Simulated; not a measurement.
# HfTeSe: the cost of one run

Program: an electronic-structure code. Level of theory: DFT PBE, scalar-relativistic, plane waves, PAW. These are calculated values, not measurements.

1 further run of the same task is left out (it didn't finish).

## 1. The structure to begin with

Symmetry: Cmcm, No. 63, orthorhombic system. Conventional cell: a = 9.484 Å, b = 6.233 Å, c = 6.902 Å, α = 90.00°, β = 90.00°, γ = 90.00°. Around Hf (site symmetry 2/m) lie 2 Se at 2.19 Å. Te (site symmetry 2/m) has 2 Se at 2.47 Å as nearest neighbours. Se (site symmetry m2m) has 2 Hf at 2.19 Å and 2 Te at 2.47 Å as nearest neighbours.

As a file:

```cif
data_structure
_symmetry_space_group_name_H-M 'P 1'
_symmetry_Int_Tables_number 1
_cell_length_a 5.6743
_cell_length_b 5.6743
_cell_length_c 6.9019
_cell_angle_alpha 90.000
_cell_angle_beta 90.000
_cell_angle_gamma 66.623
_cell_volume 203.98
loop_
_atom_site_label
_atom_site_type_symbol
_atom_site_fract_x
_atom_site_fract_y
_atom_site_fract_z
_atom_site_occupancy
Hf1 Hf 0.50000 0.50000 0.00000 1
Hf2 Hf 0.50000 0.50000 0.50000 1
Te1 Te 0.00000 0.00000 0.00000 1
Te2 Te 0.00000 0.00000 0.50000 1
Se1 Se 0.71741 0.28259 0.25000 1
Se2 Se 0.28259 0.71741 0.75000 1
```

Recipe of the guess: random cell by space group and Wyckoff sites (Cmcm, No. 63). Lengths come from tabulated atomic sizes and are only a guess.

## 2. The guess as it stands, on a coarse mesh

Input file input.yaml:

```yaml
crystal:
  lattice:
    - [4.74200174, -3.11627178, 0.0]
    - [4.74200174, 3.11627178, 0.0]
    - [0.0, 0.0, 6.90192522]
  atoms:
    - { symbol: Hf, position: [0.5, 0.5, 0.0] }
    - { symbol: Hf, position: [0.5, 0.5, 0.5] }
    - { symbol: Te, position: [0.0, 0.0, 0.0] }
    - { symbol: Te, position: [0.0, 0.0, 0.5] }
    - { symbol: Se, position: [0.71740698, 0.28259302, 0.25] }
    - { symbol: Se, position: [0.28259302, 0.71740698, 0.75] }
basis:
  ecutwfc: 420
kpoints:
  mp_grid: { grid: [4, 4, 4] }
hamiltonian:
  xc: pbe
scf:
  occupations: { method: gaussian, width: 0.1 }
  lower_state_search: "off"
output:
  forces: true
  stress: true
  eigenvalues: true
```

The run is started by

```sh
dft run input.yaml --threads 1 --pin off --max-ram 2560MiB --backend cpu --events-out ev --progress --plain --runs-dir out
```

What time and memory should one allow on 1 thread of Intel Xeon Platinum 8259CL at 2.50GHz (Skylake/Cascade Lake), shared host?

About 25 s, with a peak of 0.64 GiB.
